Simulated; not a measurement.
# ZrSnO4: the cell at several levels of theory, part 3 of 3

The system is ZrSnO4 in the rutile host structure, a generated structure that needn't be the ground state.

Plane waves. Earlier steps stand in the parts before.

## 4. PBEsol: cell and atoms

The cell of step 2 is the starting point.

Input file input.yaml:

```yaml
crystal:
  lattice:
    - [3.4698346106, -3.436961002, 0.0]
    - [3.4698346106, 3.436961002, 0.0]
    - [0.0, 0.0, 3.2383482166]
  atoms:
    - { symbol: Zr, position: [0.5, 0.5, 0.5] }
    - { symbol: Sn, position: [0.0, 0.0, 0.0] }
    - { symbol: O, position: [0.1934050951, 0.1934050951, 0.5] }
    - { symbol: O, position: [0.8065949049, 0.8065949049, 0.5] }
    - { symbol: O, position: [0.6947968201, 0.3052031799, 0.0] }
    - { symbol: O, position: [0.3052031799, 0.6947968201, 0.0] }
kpoints:
  mp_grid: { grid: [6, 6, 8] }
hamiltonian:
  xc: pbesol
scf:
  occupations: { method: fermi_dirac, width: 0.02 }
relax:
  f_tol: 0.005
  cell: {}
output:
  write_density: true
  write_potential: true
  elf: true
  volumetric_format: npy
```

On the command line:

```bash
dft run input.yaml --threads 2 --pin off --max-ram 29491MiB --backend cpu --events-out ev --progress --plain --runs-dir out
```

Standard output:

```text
Engine: dft, x86_64-unknown-linux-gnu
Pseudopotentials: kind: paw
Pseudopotential: Zr, paw, valence charge 12, recommended cutoff 420 eV (normal), Zr.paw
Pseudopotential: Sn, paw, valence charge 14, recommended cutoff 420 eV (normal), Sn.paw
Pseudopotential: O, paw, valence charge 6, recommended cutoff 420 eV (normal), O.paw
Functional definition: PBEsol
  exchange = pbesol_x
  correlation = pbesol_c
Crystal: 6 atoms, lattice volume = 77.239 Å³
Basis set: ecut = 420 eV, 1503 PW (Γ), exchange–correlation on 72×72×48 points (8 copies of the dense FFT grid, shifted against one another)
Bands: 31, of which v1, the nominal top of the filled ones, is band 25 counted from 1 (24 counted from 0)
Symmetry: 8 space group operations
Space group: Cmmm (ITA 65), of the structure as read, at distance tolerance 4.3e-5 Å
k-points: 65 of 288
Non-local potential: Zr, projectors of the file, l = 0: 3, l = 1: 2, l = 2: 2, l = 3: 2
Non-local potential: Sn, projectors of the file, l = 0: 2, l = 1: 2, l = 2: 2, l = 3: 2
Non-local potential: O, projectors of the file, l = 0: 2, l = 1: 2, l = 2: 1
PAW form: soft (Blöchl's): semilocal exchange-correlation on the pseudo side does not see the compensation charge
PAW frozen core: Zr, regenerated for the run's functional, and the local potential with it (the file was generated under x = pbe(κ = 0.804, μ = 0.2195149727645171), c = pbe(β = 0.06672455060314922))
PAW frozen core: Sn, regenerated for the run's functional, and the local potential with it (the file was generated under x = pbe(κ = 0.804, μ = 0.2195149727645171), c = pbe(β = 0.06672455060314922))
PAW frozen core: O, regenerated for the run's functional, and the local potential with it (the file was generated under x = pbe(κ = 0.804, μ = 0.2195149727645171), c = pbe(β = 0.06672455060314922))
PAW one-centre angular grid: Zr, 590 points (default); XC on 64 Gauss nodes
PAW one-centre angular grid: Sn, 590 points (default); XC on 64 Gauss nodes
PAW one-centre angular grid: O, 110 points (default); XC on 64 Gauss nodes
Initial density: superposition of atomic densities (neutral atoms: chi_scale 0, normalization atom), corrected by the library's trained network
Initial wavefunctions: pseudopotential atomic-orbital guess
Functional: x = pbesol(κ = 0.804, μ = 0.12345679012345678), c = pbesol(β = 0.046)
SCF iter   1: F=—  HF=-12327.031610 eV  |F-HF|=—  |Δ(HF+E_count)|=         —  Δρ=1.64e-2  dr2=1.73e-1  ethr=1.77e-3  ⟨swp⟩=6.2  Hψ=9101  notcnv=0
preconditioner: auto → Resta (q_TF=auto, 2.538 Å⁻¹)  ε∞=3.9  [insulator: Δε(μ)=1.791 eV  Ē_g=17.153 eV  σ=0.020 eV  W_gap=1.00  n_scr=18 (ndim 8)  ℏωp=29.3 eV  f_vac=0.034  D(μ)=0.00/eV (n_scr^D=0)  ε∞_Penn≈3.9]
SCF iter   2: F=—  HF=-12326.989579 eV  |F-HF|=—  |Δ(HF+E_count)|=   4.20e-2  Δρ=3.72e-3  dr2=7.19e-3  ethr=3.45e-4  ⟨swp⟩=2.0  Hψ=3471  notcnv=0  defer=116
SCF iter   3: F=—  HF=-12326.988121 eV  |F-HF|=—  |Δ(HF+E_count)|=   1.46e-3  Δρ=1.38e-3  dr2=1.16e-3  ethr=1.44e-5  ⟨swp⟩=2.0  Hψ=3016  notcnv=0  defer=116
SCF iter   4: F=—  HF=-12326.988124 eV  |F-HF|=—  |Δ(HF+E_count)|=   2.82e-6  Δρ=6.05e-4  dr2=2.45e-4  ethr=2.31e-6  ⟨swp⟩=2.0  Hψ=3497  notcnv=0  defer=116
SCF iter   5: F=—  HF=-12326.988102 eV  |F-HF|=—  |Δ(HF+E_count)|=   2.15e-5  Δρ=2.10e-4  dr2=3.13e-5  ethr=4.90e-7  ⟨swp⟩=2.0  Hψ=2824  notcnv=0  defer=116
SCF iter   6: F=—  HF=-12326.988094 eV  |F-HF|=—  |Δ(HF+E_count)|=   7.85e-6  Δρ=5.11e-5  dr2=1.77e-6  ethr=6.25e-8  ⟨swp⟩=2.0  Hψ=2777  notcnv=0  defer=116
SCF iter   7: F=-12326.988096 eV  HF=-12326.988096 eV  |F-HF|=6.17e-8  |Δ(HF+E_count)|=   1.62e-6  Δρ=8.59e-6  dr2=6.43e-8  ethr=2.00e-10  ⟨swp⟩=8.0  Hψ=14177  notcnv=0
SCF 1 converged in 7 iterations: F = -12326.988096 eV  dr2 = 6.43e-8
relax step   1: F+E_penalty+E_count = -12326.98809604 eV  Δ(F+E_penalty+E_count) = +0.000e0 eV  max|allowed force component| = 6.263e-2 eV/Å  Δτ_max = 0.0000 Å  P = -5.661 GPa  Ω = 77.239 Å³  (7 SCF iters, dr2 threshold 1.00e-7 eV, accepted)
Crystal: 6 atoms, lattice volume = 74.775 Å³
Basis set: ecut = 420 eV, 1463 PW (Γ), exchange–correlation on 72×72×48 points (8 copies of the dense FFT grid, shifted against one another)
Initial density: handed on by an earlier stage of this run
Initial wavefunctions: those handed on with the density
iter 1 solved again at ethr=4.24e-5 eV; its pass at ethr=3.10e-3 eV (dr2=2.12e-2 eV) is discarded
SCF iter   1: F=—  HF=-12327.044552 eV  |F-HF|=—  |Δ(HF+E_count)|=         —  Δρ=5.14e-3  dr2=2.14e-2  ethr=4.24e-5  ⟨swp⟩=2.2  Hψ=11337  notcnv=0
preconditioner: auto → Resta (q_TF=auto, 2.551 Å⁻¹)  ε∞=3.9  [insulator: Δε(μ)=2.186 eV  Ē_g=17.470 eV  σ=0.020 eV  W_gap=1.00  n_scr=18 (ndim 8)  ℏωp=29.8 eV  f_vac=0.014  D(μ)=0.00/eV (n_scr^D=0)  ε∞_Penn≈3.9]
SCF iter   2: F=—  HF=-12327.038521 eV  |F-HF|=—  |Δ(HF+E_count)|=   6.03e-3  Δρ=1.68e-3  dr2=3.43e-3  ethr=4.24e-5  ⟨swp⟩=2.1  Hψ=3150  notcnv=0
SCF iter   3: F=—  HF=-12327.037725 eV  |F-HF|=—  |Δ(HF+E_count)|=   7.96e-4  Δρ=8.01e-4  dr2=6.32e-4  ethr=6.87e-6  ⟨swp⟩=2.0  Hψ=3044  notcnv=0
SCF iter   4: F=—  HF=-12327.037648 eV  |F-HF|=—  |Δ(HF+E_count)|=   7.72e-5  Δρ=3.13e-4  dr2=7.86e-5  ethr=1.26e-6  ⟨swp⟩=2.0  Hψ=2795  notcnv=0
SCF iter   5: F=—  HF=-12327.037685 eV  |F-HF|=—  |Δ(HF+E_count)|=   3.71e-5  Δρ=2.82e-4  dr2=4.97e-5  ethr=1.57e-7  ⟨swp⟩=2.0  Hψ=3040  notcnv=0
SCF iter   6: F=—  HF=-12327.037676 eV  |F-HF|=—  |Δ(HF+E_count)|=   8.76e-6  Δρ=4.08e-5  dr2=9.04e-7  ethr=9.94e-8  ⟨swp⟩=2.0  Hψ=2743  notcnv=0
SCF iter   7: F=-12327.037677 eV  HF=-12327.037677 eV  |F-HF|=1.47e-8  |Δ(HF+E_count)|=   1.06e-6  Δρ=7.55e-6  dr2=3.92e-8  ethr=1.20e-9  ⟨swp⟩=9.3  Hψ=13686  notcnv=0
SCF 2 converged in 7 iterations: F = -12327.037677 eV  dr2 = 3.92e-8
relax step   2: F+E_penalty+E_count = -12327.03767725 eV  Δ(F+E_penalty+E_count) = -4.958e-2 eV  max|allowed force component| = 1.249e-1 eV/Å  Δτ_max = 0.0015 Å  P = +0.892 GPa  Ω = 74.775 Å³  energy of the carried Pulay correction = +1.178e-2 eV  (7 SCF iters, dr2 threshold 6.00e-7 eV, accepted)
Crystal: 6 atoms, lattice volume = 75.068 Å³
Basis set: ecut = 420 eV, 1467 PW (Γ), exchange–correlation on 72×72×48 points (8 copies of the dense FFT grid, shifted against one another)
iter 1 solved again at ethr=1.22e-6 eV; its pass at ethr=3.10e-3 eV (dr2=6.11e-4 eV) is discarded
SCF iter   1: F=—  HF=-12327.037738 eV  |F-HF|=—  |Δ(HF+E_count)|=         —  Δρ=6.76e-4  dr2=6.03e-4  ethr=1.22e-6  ⟨swp⟩=2.3  Hψ=10461  notcnv=0
preconditioner: auto → Resta (q_TF=auto, 2.550 Å⁻¹)  ε∞=3.9  [insulator: Δε(μ)=2.145 eV  Ē_g=17.446 eV  σ=0.020 eV  W_gap=1.00  n_scr=18 (ndim 8)  ℏωp=29.7 eV  f_vac=0.025  D(μ)=0.00/eV (n_scr^D=0)  ε∞_Penn≈3.9]
SCF iter   2: F=—  HF=-12327.037576 eV  |F-HF|=—  |Δ(HF+E_count)|=   1.62e-4  Δρ=2.86e-4  dr2=1.10e-4  ethr=1.21e-6  ⟨swp⟩=2.2  Hψ=2779  notcnv=0
SCF iter   3: F=—  HF=-12327.037555 eV  |F-HF|=—  |Δ(HF+E_count)|=   2.13e-5  Δρ=1.46e-4  dr2=1.66e-5  ethr=2.21e-7  ⟨swp⟩=2.1  Hψ=3288  notcnv=0
SCF iter   4: F=—  HF=-12327.037552 eV  |F-HF|=—  |Δ(HF+E_count)|=   2.66e-6  Δρ=5.43e-5  dr2=2.06e-6  ethr=3.32e-8  ⟨swp⟩=2.0  Hψ=2858  notcnv=0
SCF iter   5: F=-12327.037552 eV  HF=-12327.037553 eV  |F-HF|=2.15e-7  |Δ(HF+E_count)|=   3.22e-7  Δρ=2.21e-5  dr2=3.54e-7  ethr=1.20e-9  ⟨swp⟩=9.6  Hψ=14110  notcnv=0
SCF 3 converged in 5 iterations: F = -12327.037552 eV  dr2 = 3.54e-7
relax step   3: F+E_penalty+E_count = -12327.03755239 eV  Δ(F+E_penalty+E_count) = +1.249e-4 eV  max|allowed force component| = 1.817e-2 eV/Å  Δτ_max = 0.0028 Å  P = -0.031 GPa  Ω = 75.068 Å³  energy of the carried Pulay correction = +1.036e-2 eV  (5 SCF iters, dr2 threshold 6.00e-7 eV, accepted)
[... 8 lines left out ...]
relax step   4: F+E_penalty+E_count = -12327.03763416 eV  Δ(F+E_penalty+E_count) = -8.176e-5 eV  max|allowed force component| = 4.260e-3 eV/Å  Δτ_max = 0.0007 Å  P = -0.010 GPa  Ω = 75.057 Å³  energy of the carried Pulay correction = +1.041e-2 eV  (4 SCF iters, dr2 threshold 3.54e-8 eV, accepted)
[... 8 lines left out ...]
relax step   5: F+E_penalty+E_count = -12327.03767664 eV  Δ(F+E_penalty+E_count) = -4.249e-5 eV  max|allowed force component| = 1.119e-3 eV/Å  Δτ_max = 0.0002 Å  P = -0.002 GPa  Ω = 75.050 Å³  energy of the carried Pulay correction = +1.045e-2 eV  (4 SCF iters, dr2 threshold 7.88e-9 eV, accepted)
[... 11 lines left out ...]
relax step   6: F+E_penalty+E_count = -12327.02876970 eV  Δ(F+E_penalty+E_count) = +8.907e-3 eV  max|allowed force component| = 2.376e-3 eV/Å  Δτ_max = 0.0000 Å  P = -0.197 GPa  Ω = 75.050 Å³  stress off target by 2.11e-1 GPa  SCF on the basis re-selected at this cell (its energy is not comparable with the rows above)  (7 SCF iters)
[... 9 lines left out ...]
relax step   7: F+E_penalty+E_count = -12327.02920634 eV  Δ(F+E_penalty+E_count) = -4.366e-4 eV  max|allowed force component| = 2.242e-3 eV/Å  Δτ_max = 0.0003 Å  P = +0.008 GPa  Ω = 74.970 Å³  energy of the carried Pulay correction = +3.870e-4 eV  (4 SCF iters, dr2 threshold 1.12e-7 eV, accepted)
iter 1 solved again at ethr=2.62e-8 eV; its pass at ethr=3.10e-3 eV (dr2=1.31e-5 eV) is discarded
SCF iter   1: F=—  HF=-12327.028725 eV  |F-HF|=—  |Δ(HF+E_count)|=         —  Δρ=1.54e-5  dr2=8.08e-8  ethr=2.62e-8  ⟨swp⟩=3.2  Hψ=15283  notcnv=0
preconditioner: auto → Resta (q_TF=auto, 2.550 Å⁻¹)  ε∞=3.9  [insulator: Δε(μ)=2.151 eV  Ē_g=17.449 eV  σ=0.020 eV  W_gap=1.00  n_scr=18 (ndim 8)  ℏωp=29.7 eV  f_vac=0.023  D(μ)=0.00/eV (n_scr^D=0)  ε∞_Penn≈3.9]
SCF iter   2: F=—  HF=-12327.028735 eV  |F-HF|=—  |Δ(HF+E_count)|=   1.02e-5  Δρ=7.91e-6  dr2=3.24e-8  ethr=1.62e-10  ⟨swp⟩=2.1  Hψ=2951  notcnv=0
SCF iter   3: F=—  HF=-12327.028735 eV  |F-HF|=—  |Δ(HF+E_count)|=   1.49e-8  Δρ=4.34e-6  dr2=1.20e-8  ethr=6.48e-11  ⟨swp⟩=2.0  Hψ=2690  notcnv=0
SCF iter   4: F=—  HF=-12327.028735 eV  |F-HF|=—  |Δ(HF+E_count)|=   1.69e-9  Δρ=1.10e-6  dr2=7.53e-10  ethr=2.39e-11  ⟨swp⟩=2.0  Hψ=2818  notcnv=0
SCF iter   5: F=—  HF=-12327.028735 eV  |F-HF|=—  |Δ(HF+E_count)|=  2.55e-10  Δρ=6.06e-7  dr2=2.01e-10  ethr=1.51e-12  ⟨swp⟩=2.0  Hψ=2949  notcnv=0
SCF iter   6: F=-12327.028735 eV  HF=-12327.028735 eV  |F-HF|=7.28e-12  |Δ(HF+E_count)|=  2.55e-11  Δρ=1.33e-7  dr2=1.21e-11  ethr=1.00e-12  ⟨swp⟩=6.9  Hψ=9520  notcnv=0
SCF 8 converged in 6 iterations: F = -12327.028735 eV  dr2 = 1.21e-11
relax step   8: F+E_penalty+E_count = -12327.02873502 eV  Δ(F+E_penalty+E_count) = +4.713e-4 eV  max|allowed force component| = 2.224e-3 eV/Å  Δτ_max = 0.0000 Å  P = +0.003 GPa  Ω = 74.970 Å³  stress off target by 6.99e-3 GPa  SCF on the basis re-selected at this cell (its energy is not comparable with the rows above)  (6 SCF iters)
basis re-selected at this cell: Δ(F+E_penalty+E_count) = +4.713e-4 eV, ΔP = -0.005 GPa vs the last step (what re-selecting the basis moved, of the pressure what is left beyond the Pulay correction that the steps carried, after the strain that the cell walked since its last selection, with what the two solves' SCF thresholds leave and, on support functions, any second-order correction that the steps lacked; it is no measure of the basis error at this ecutwfc). This SCF's stress stands 6.99e-3 GPa from its target on what of the cell is left free (relax.cell.stress_tol is 5.00e-2 GPa) and its largest allowed force component is 2.22e-3 eV/Å (relax.f_tol is 5.00e-3 eV/Å): within both
SCF converged after 6 iterations
Free energy (F): -12327.028735 eV
Harris-Foulkes:  -12327.028735 eV  (|F-HF|=7.28e-12)
Internal energy: -12327.028735 eV  (E = F + TS)
E sigma→0 (E₀):  -12327.028735 eV
Fermi energy:    10.075363 eV
--- Per-component energies (eV) ---
  E_band       = -195.976022
  E_kinetic    = 1224.929948
  E_local      = -2860.175826  (includes V_loc(G=0)·N_el)
  E_nonlocal   = 242.849122
  E_hartree    = 1225.759187
  E_xc         = -829.585868
  E_vxc        = -660.166842  (∫ρ·V_xc dr)
  E_paw        = -7584.815049  (= ΣΔE_a)
  E_vpaw       = -594.940747  (= ΣTr[D̂ρ^β])
  E_aug_tail   = 0.009914  (compensation charges beyond the density's cutoff)
  E_ewald      = -3746.591875
  E_core_change = 0.591712  (= ΣΔE_core)
  E_smearing   = -0.000000  (= −TS)
  E_closure    = -0.000000  (closes the sum)
  Σ components = -12327.028735   (vs F -12327.028735, Δ=0.00e0)
--- Forces (eV/Å), atoms counted from 1 ---
  atom   1  Zr     0.00000000     0.00000000     0.00000000
  atom   2  Sn     0.00000000     0.00000000     0.00000000
  atom   3  O      0.00222352     0.00000000     0.00000000
  atom   4  O     -0.00222352     0.00000000     0.00000000
  atom   5  O      0.00000000     0.00218257     0.00000000
  atom   6  O      0.00000000    -0.00218257     0.00000000
  max |Σ_I F_I| component: 0.00e0 eV/Å
--- Stress (GPa, compression-positive) ---
        0.005147       0.000000       0.000000
        0.000000      -0.002599       0.000000
        0.000000       0.000000       0.006987
  P = ⅓ Tr σ = 0.0032 GPa (0.032 kbar)
--- Band table (eV; the first three rows and the last of 65) ---
  k-point 0: bands = ["-38.4303", "-16.7930", "-16.6524", "-16.3536", "-11.5961", "-10.9916", "-10.9641", "-10.8483", "-10.7631", "-9.0423", "-7.2686", "-6.9651", "-6.9090", "2.3442", "5.2337", "5.3088", "5.3938", "5.4483", "5.9760", "6.8956", "7.5582", "8.0249", "8.2850", "8.3242", "8.9998", "11.1504", "13.3558", "14.2664", "14.8401", "15.2520", "17.9719"]
  k-point 1: bands = ["-38.4212", "-16.7521", "-16.6433", "-16.5116", "-11.5316", "-11.0810", "-10.9664", "-10.8456", "-10.7770", "-8.9096", "-7.1007", "-7.0616", "-6.8500", "2.3984", "4.9125", "5.0586", "5.3691", "5.9278", "6.2394", "6.8952", "6.9333", "7.5679", "8.2449", "8.3409", "8.8810", "11.7285", "13.7622", "14.2491", "14.6786", "15.9825", "17.4948"]
  k-point 2: bands = ["-38.3992", "-16.8665", "-16.6500", "-16.6213", "-11.3847", "-11.3274", "-10.8959", "-10.8393", "-10.8101", "-8.5995", "-7.4248", "-6.7264", "-6.5837", "2.4566", "4.3636", "4.8221", "5.7618", "5.7877", "6.2338", "6.7011", "6.9322", "7.0379", "8.0444", "8.2639", "8.5136", "12.8843", "14.2531", "14.3213", "14.4563", "17.0103", "17.0847"]
  k-point 64: bands = ["-38.3675", "-17.3143", "-16.6000", "-16.5028", "-11.6220", "-11.2135", "-10.8573", "-10.8251", "-10.7517", "-8.0674", "-7.9550", "-6.5220", "-5.9762", "1.9672", "3.5875", "3.8548", "5.3171", "5.6408", "6.0635", "7.6312", "7.6977", "7.9742", "8.0945", "8.1651", "8.5526", "13.4070", "13.6625", "14.3744", "14.5575", "16.4977", "17.1135"]
--- Relaxed structure (6 steps of the walk, 6 accepted, 2 SCFs on fresh bases) ---
  F+E_penalty+E_count = -12327.02873502 eV   max|allowed force component| = 2.224e-3 eV/Å   (the final SCF, on the basis selected at the relaxed cell)
  cell:  # Å, volume = 74.9696 Å³
    - [3.4328246862105685, -3.4002464600924354, 0.0]
    - [3.4328246862105685, 3.4002464600924354, 0.0]
    - [0.0, 0.0, 3.211390961483889]
  atoms:
    - { symbol: Zr, position: [0.5, 0.5, 0.5] }
    - { symbol: Sn, position: [8.468822441443514e-21, 7.154431894272871e-21, 0.0] }
    - { symbol: O, position: [0.19339871656883129, 0.19339871656883129, 0.5] }
    - { symbol: O, position: [0.8066012834311685, 0.8066012834311685, 0.5] }
    - { symbol: O, position: [0.6953658687344302, 0.30463413126556965, 0.0] }
    - { symbol: O, position: [0.30463413126556965, 0.6953658687344302, 0.0] }
```

Run time: 25 s. Hardware: 2 threads of AMD EPYC 7R13 (Zen 3), shared host; peak memory 0.62 GiB.

Step by step:

| step | energy change (meV/atom) | largest force (eV/Å) | pressure (GPa) | volume (Å³/atom) |
| --- | --- | --- | --- | --- |
| 1 | 0.0 | 0.0626 | -5.66 | 12.873 |
| 2 | -8.3 | 0.1249 | 0.89 | 12.463 |
| 3 | -8.2 | 0.0182 | -0.03 | 12.511 |
| 4 | -8.3 | 0.0043 | -0.01 | 12.509 |
| 5 | -8.3 | 0.0011 | 0.00 | 12.508 |
| 6 | -6.8 | 0.0024 | -0.20 | 12.508 |
| 7 | -6.9 | 0.0022 | 0.01 | 12.495 |
| 8 | -6.8 | 0.0022 | 0.00 | 12.495 |

Steps 6, 8 solve the same cell on a plane-wave basis chosen anew, so the energy can jump there without a move.

The table lists every geometry solved, with passes on a fresh basis, whose energies don't compare exactly with the rows above.

|  | before | after | change |
| --- | --- | --- | --- |
| a (Å) | 6.874 | 6.800 | -1.07 % |
| b (Å) | 6.940 | 6.866 | -1.07 % |
| c (Å) | 3.238 | 3.211 | -0.83 % |
| volume (Å³/atom) | 12.873 | 12.495 | -2.94 % |
| shortest distance (Å) | 2.098 | 2.072 | -1.25 % |
| space group | Cmmm | Cmmm | same |

The maps below are laid out on this run's own conventional cell (a, b, c = 6.800, 6.866, 3.211 Å).

Density in a lattice plane of the grid's cell (edges 6.80 and 3.21 Å, at 0.000 of the third edge), which holds Zr and Sn and O.

Ten even steps from ' ' (0.05 e/Å³) to '@' (17.00 e/Å³):
```
**==..      ..::::..          ..::::..      ..==
....                                          ..
                      ......                    
                    ..::::::..                  
                    ..::..::..                  
                    ..::::::..                  
                      ......                    
....                                          ..
**==..      ..::::..          ..::::..      ..==
@@**::      ::==--..          ..--==::      ::**
```
Columns run along the first of these edges and rows up along the second, over one cell in 24 and 10 even steps from the bottom left corner. Atoms in the plane (fractional): Zr at (0.50, 0.50), Sn at (0.00, 0.00), O at (0.70, 0.00), O at (0.30, 0.00).

ELF in the same plane.

Ten even steps from ' ' (0.00) to '@' (0.82):
```
    ..::==@@@@##%%@@##::  ::##@@%%##@@@@==::..  
..::::::::##@@@@@@##--::--::--##@@@@@@##::::::::
::::......--**##==--**%%@@%%**--==##**--......::
......      ......++@@%%++%%@@++......      ....
....            ..##@@==  ==@@##..            ..
......      ......++@@%%++%%@@++......      ....
::::......--**##==--**%%@@%%**--==##**--......::
..::::::::##@@@@@@##--::--::--##@@@@@@##::::::::
    ..::==@@@@##%%@@##::  ::##@@%%##@@@@==::..  
    ..::==@@%%--==@@%%==..==%%@@==--%%@@==::..  
```
Columns run along the first of these edges and rows up along the second, over one cell in 24 and 10 even steps from the bottom left corner. Atoms in the plane (fractional): Zr at (0.50, 0.50), Sn at (0.00, 0.00), O at (0.70, 0.00), O at (0.30, 0.00).

Both are smooth fields of the valence electrons: close to the nuclei they are not physical.

Maxima of ELF outside the ion cores: 0.85 in the shell around O, 0.6 Å from O.

## 5. Results

What follows sums up all 3 parts.

| level | a (Å) | b (Å) | c (Å) | volume (Å³/atom) | space group | SCF geometries |
| --- | --- | --- | --- | --- | --- | --- |
| PBE | 6.874 | 6.940 | 3.238 | 12.873 | Cmmm | 9 |
| r2SCAN | 6.799 | 6.866 | 3.218 | 12.518 | Cmmm | 8 |
| PBEsol | 6.800 | 6.866 | 3.211 | 12.495 | Cmmm | 8 |

What this shows: The first relaxation changed the volume by -8.1 % from the start. PBEsol gives the smallest cell and PBE the largest; they differ by 3.0 % in volume, a mean of 1.0 % in length.
